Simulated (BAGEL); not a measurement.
**B3LYP/6-31G(d) (density fitting with qzvpp-jkfit, spherical functions) run of CH6AlNO (SMILES [CH3][Al]([NH2])[OH])**

What is the energy change on altering one bond length of CH6AlNO at B3LYP/6-31G* (density fitting with qzvpp-jkfit, spherical functions)? 

The results are computed with BAGEL 1.2.2.

## Step 1: The structure to begin with

CH6AlNO: 10 atoms, total charge 0, spin state singlet. SMILES: `[CH3][Al]([NH2])[OH]`. Geometry: relaxed at PBE0-D4/def2-TZVP. This is one conformer, not always the lowest.

Bond lengths: C1–Al2 1.941 Å, Al2–N3 1.771 Å, Al2–O4 1.701 Å, C1–H5 1.094 Å, C1–H6 1.094 Å, C1–H7 1.093 Å, N3–H8 1.007 Å, N3–H9 1.006 Å, O4–H10 0.955 Å. Some angles: C1–Al2–N3 121.8°, C1–Al2–O4 118.1°, N3–Al2–O4 120.1°, Al2–C1–H5 111.0°, Al2–C1–H6 110.9°, Al2–C1–H7 112.4°, Al2–N3–H8 123.8°, Al2–N3–H9 126.3°, Al2–O4–H10 124.7°, H5–C1–H6 106.7°.

## Step 2: A single-point energy at B3LYP/6-31G(d) (density fitting with qzvpp-jkfit, spherical functions)

calc.json reads:

```json
{ "bagel" : [

{
  "title" : "molecule",
  "basis" : "6-31gs.json",
  "df_basis" : "qzvpp-jkfit",
  "angstrom" : true,
  "geometry" : [
    { "atom" : "C", "xyz" : [      -1.256300,       1.059400,      -0.079900 ] },
    { "atom" : "Al", "xyz" : [       0.360100,      -0.011800,      -0.153900 ] },
    { "atom" : "N", "xyz" : [       0.497500,      -1.553400,       0.706800 ] },
    { "atom" : "O", "xyz" : [       1.665800,       0.571500,      -1.074400 ] },
    { "atom" : "H", "xyz" : [      -1.627800,       1.276900,      -1.085300 ] },
    { "atom" : "H", "xyz" : [      -1.064700,       2.023600,       0.399900 ] },
    { "atom" : "H", "xyz" : [      -2.058000,       0.565600,       0.474700 ] },
    { "atom" : "H", "xyz" : [      -0.239800,      -1.950800,       1.265800 ] },
    { "atom" : "H", "xyz" : [       1.301300,      -2.159000,       0.719500 ] },
    { "atom" : "H", "xyz" : [       2.504900,       0.126700,      -1.170100 ] }
  ]
},

{ "title" : "ks", "xc_func" : "b3lyp" },

{ "title" : "print", "file" : "orbitals.molden", "orbitals" : true }

]}
```

The basis set 6-31G* is read from a file made from the Basis Set Exchange's data (not shown).

Run with:

```sh
$ BAGEL_NUM_THREADS=1 BAGEL calc.json > calc.out
```

Log:

```text
* using 1 threads per process

  ===============================================================
  ===============================================================

  *** Geometry ***

  { "atom" : "C", "xyz" : [     -2.374063,      2.001976,     -0.150989 ] },
  { "atom" : "Al", "xyz" : [      0.680490,     -0.022299,     -0.290829 ] },
  { "atom" : "N", "xyz" : [      0.940139,     -2.935501,      1.335658 ] },
  { "atom" : "O", "xyz" : [      3.147906,      1.079978,     -2.030322 ] },
  { "atom" : "H", "xyz" : [     -3.076096,      2.412991,     -2.050920 ] },
  { "atom" : "H", "xyz" : [     -2.011991,      3.824050,      0.755701 ] },
  { "atom" : "H", "xyz" : [     -3.889056,      1.068829,      0.897053 ] },
  { "atom" : "H", "xyz" : [     -0.453156,     -3.686478,      2.392015 ] },
  { "atom" : "H", "xyz" : [      2.459101,     -4.079919,      1.359658 ] },
  { "atom" : "H", "xyz" : [      4.733575,      0.239428,     -2.211169 ] },

  Number of auxiliary basis functions:      465

  Since a DF basis is specified, we compute 2- and 3-index integrals:
    o Being stored without compression. Storage requirement is 0.019 GB

  Number of basis functions:       72
  Number of electrons      :       40

    * METHOD: MOLECULE                             0.56

  *** Kohn-Sham DFT ***

    * Removing 17950 points whose weight is below 1.00e-10
    * Grid points: 131110

  === Nuclear Repulsion ===
   157.8060788754

       - DIIS with orbital gradients will be used.

  === KS iteration (b3lyp / 6-31gs.json) ===
      0       -385.05842648          0.13898211           1.13
      1       -334.80583941          0.14298983           0.84
      2       -377.12133747          0.13573082           0.72
      3       -401.49094252          0.09417747           0.77
      4       -413.67931651          0.03638109           0.79
      5       -414.04280355          0.02036999           0.85
      6       -414.20496468          0.00404597           0.73
      7       -414.20856740          0.00280204           0.80
      8       -414.20982555          0.00244161           0.78
      9       -414.21183578          0.00032083           0.79
     10       -414.21187511          0.00005376           0.75
     11       -414.21187597          0.00002328           0.88
     12       -414.21187616          0.00000158           0.97
     13       -414.21187616          0.00000114           0.79
     14       -414.21187616          0.00000027           0.87
     15       -414.21187616          0.00000005           0.74
     16       -414.21187616          0.00000002           0.79
     17       -414.21187616          0.00000001           0.98
    * SCF iteration converged.

    * Permanent dipole moment:
           (   -0.183452,     0.707925,    -0.347994) a.u.

    * METHOD: KS                                  16.87

    * METHOD: PRINT                                0.01

  ===============================================================
```

Run time: 18 s. Hardware: 1 thread of Intel Xeon at 2.50GHz (Skylake/Cascade Lake), shared host; peak memory 0.44 GiB.

## Step 3: The distorted shape at the same level

input.json reads:

```json
{ "bagel" : [

{
  "title" : "molecule",
  "basis" : "6-31gs.json",
  "df_basis" : "qzvpp-jkfit",
  "angstrom" : "true",
  "geometry" : [
    { "atom" : "C", "xyz" : [   -0.959111,    0.885407,    0.724389 ] },
    { "atom" : "Al", "xyz" : [    0.657289,   -0.185793,    0.650389 ] },
    { "atom" : "N", "xyz" : [    0.794689,   -1.727393,    1.511089 ] },
    { "atom" : "O", "xyz" : [    1.962989,    0.397507,   -0.270111 ] },
    { "atom" : "H", "xyz" : [   -1.627800,    1.276900,   -1.085300 ] },
    { "atom" : "H", "xyz" : [   -0.767511,    1.849607,    1.204189 ] },
    { "atom" : "H", "xyz" : [   -1.760811,    0.391607,    1.278989 ] },
    { "atom" : "H", "xyz" : [    0.057389,   -2.124793,    2.070089 ] },
    { "atom" : "H", "xyz" : [    1.598489,   -2.332993,    1.523789 ] },
    { "atom" : "H", "xyz" : [    2.802089,   -0.047293,   -0.365811 ] }
  ]
},
{
  "title" : "ks",
  "xc_func" : "b3lyp"
},
{
  "title" : "print",
  "file" : "orbitals.molden",
  "orbitals" : "true"
}

]}
```

The basis set 6-31G* is read from a file made from the Basis Set Exchange's data (not shown).

Run with:

```sh
$ BAGEL_NUM_THREADS=1 BAGEL input.json > input.out
```

Log:

```text
* using 1 threads per process

  ===============================================================
  ===============================================================

  *** Geometry ***

  { "atom" : "C", "xyz" : [     -1.812457,      1.673177,      1.368897 ] },
  { "atom" : "Al", "xyz" : [      1.242096,     -0.351098,      1.229057 ] },
  { "atom" : "N", "xyz" : [      1.501745,     -3.264300,      2.855544 ] },
  { "atom" : "O", "xyz" : [      3.709512,      0.751179,     -0.510436 ] },
  { "atom" : "H", "xyz" : [     -3.076096,      2.412991,     -2.050920 ] },
  { "atom" : "H", "xyz" : [     -1.450386,      3.495251,      2.275587 ] },
  { "atom" : "H", "xyz" : [     -3.327451,      0.740030,      2.416939 ] },
  { "atom" : "H", "xyz" : [      0.108449,     -4.015277,      3.911901 ] },
  { "atom" : "H", "xyz" : [      3.020706,     -4.408718,      2.879544 ] },
  { "atom" : "H", "xyz" : [      5.295181,     -0.089371,     -0.691283 ] },

  Number of auxiliary basis functions:      465

  Since a DF basis is specified, we compute 2- and 3-index integrals:
    o Being stored without compression. Storage requirement is 0.019 GB

  Number of basis functions:       72
  Number of electrons      :       40

    * METHOD: MOLECULE                             0.57

  *** Kohn-Sham DFT ***

    * Removing 17112 points whose weight is below 1.00e-10
    * Grid points: 131948

  === Nuclear Repulsion ===
   155.4516565280

       - DIIS with orbital gradients will be used.

  === KS iteration (b3lyp / 6-31gs.json) ===
      0       -383.76532428          0.13395855           0.81
      1       -335.99017468          0.15620072           0.79
      2       -378.16629065          0.13510114           0.84
      3       -404.87499968          0.08490681           0.69
      4       -410.76942595          0.06466749           0.69
      5       -406.93569459          0.07996991           0.67
      6       -412.25424459          0.04482866           0.71
      7       -413.52338793          0.03281373           0.77
      8       -413.87953081          0.01992513           0.84
      9       -414.05721134          0.00768410           0.88
     10       -414.08433721          0.00288613           0.76
     11       -414.08776942          0.00126029           0.86
     12       -414.08843987          0.00065213           0.75
     13       -414.08860179          0.00021022           0.76
     14       -414.08861894          0.00002827           0.69
     15       -414.08861925          0.00000444           0.85
     16       -414.08861926          0.00000314           0.75
     17       -414.08861926          0.00000091           0.72
     18       -414.08861926          0.00000035           0.79
     19       -414.08861926          0.00000010           0.91
     20       -414.08861926          0.00000004           0.89
     21       -414.08861926          0.00000001           0.82
     22       -414.08861926          0.00000000           0.73
    * SCF iteration converged.

    * Permanent dipole moment:
           (   -0.328589,     0.818348,    -0.732627) a.u.

    * METHOD: KS                                  19.54

    * METHOD: PRINT                                0.01

  ===============================================================
```

Run time: 21 s. Hardware: 1 thread of Intel Xeon at 2.50GHz (Skylake/Cascade Lake), shared host; peak memory 0.45 GiB.

## Step 4: Results

Level: B3LYP/6-31G* (density fitting with qzvpp-jkfit, spherical functions).

| quantity | value |
| --- | --- |
| first shape: total energy | -414.21188 Eh |
| first shape: dipole moment | 2.06 D |
| first shape: HOMO energy | -6.62 eV |
| first shape: LUMO energy | 0.31 eV |
| first shape: HOMO–LUMO gap | 6.93 eV |
| distorted shape: total energy | -414.08862 Eh |
| distorted shape: dipole moment | 2.91 D |
| distorted shape: HOMO energy | -6.77 eV |
| distorted shape: LUMO energy | -1.72 eV |
| distorted shape: HOMO–LUMO gap | 5.04 eV |
| energy change with the C1–H5 bond stretched from 1.094 to 1.969 Å | 3.354 eV |

What this shows: With the C1–H5 bond stretched from 1.094 to 1.969 Å the energy rises by 3.35 eV (77 kcal/mol). The first shape isn't relaxed at this level, so the change isn't measured from a minimum.
